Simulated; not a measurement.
# YRh: the cost of one run

Method: DFT PBE, scalar-relativistic, plane waves, PAW.

## 1. The system as given

Symmetry: Pmma, No. 51, orthorhombic system. Conventional cell: a = 4.896 Å, b = 3.240 Å, c = 4.999 Å, α = 90.00°, β = 90.00°, γ = 90.00°. Around Y (site symmetry mm2) lie 8 Rh at 2.97 to 3.00 Å and 4 Y at 3.08 to 3.24 Å. Around Rh (site symmetry mm2) lie 8 Y at 2.97 to 3.00 Å and 4 Rh at 3.09 to 3.24 Å.

As a file:

```cif
data_structure
_symmetry_space_group_name_H-M 'P 1'
_symmetry_Int_Tables_number 1
_cell_length_a 4.8963
_cell_length_b 3.2402
_cell_length_c 4.9991
_cell_angle_alpha 90.000
_cell_angle_beta 90.000
_cell_angle_gamma 90.000
_cell_volume 79.31
loop_
_atom_site_label
_atom_site_type_symbol
_atom_site_fract_x
_atom_site_fract_y
_atom_site_fract_z
_atom_site_occupancy
Y1 Y 0.75000 0.00000 0.68700 1
Y2 Y 0.25000 0.00000 0.31300 1
Rh1 Rh 0.75000 0.50000 0.18800 1
Rh2 Rh 0.25000 0.50000 0.81200 1
```

(A quick probe on a coarse mesh, which set the mesh and smearing, is not shown.)

## 3. Coarse relaxation

input.yaml

```yaml
crystal:
  lattice:
    - [4.8962739639, 0.0, 0.0]
    - [0.0, 3.2401812997, 0.0]
    - [0.0, 0.0, 4.9991368623]
  atoms:
    - { symbol: "Y", position: [0.75, 0.0, 0.687] }
    - { symbol: "Y", position: [0.25, 0.0, 0.313] }
    - { symbol: Rh, position: [0.75, 0.5, 0.188] }
    - { symbol: Rh, position: [0.25, 0.5, 0.812] }
basis:
  ecutwfc: 420
kpoints:
  mp_grid: { grid: [4, 6, 4] }
hamiltonian:
  xc: pbe
scf:
  occupations: { method: gaussian, width: 0.1 }
  lower_state_search: "off"
output:
  forces: true
  stress: true
  eigenvalues: true
relax:
  adjacent_minimum: "off"
  f_tol: 0.04
  max_steps: 70
  cell: { stress_tol: 0.4 }
```

Launch:

```console
> dft run input.yaml --threads 1 --pin off --max-ram 2560MiB --backend cpu --events-out ev --progress --plain --runs-dir out
```

**Question.** How long does this run take on 1 thread of Arm Neoverse V1, shared host, and how much memory does it need?

About 40 s, with a peak of 0.39 GiB.
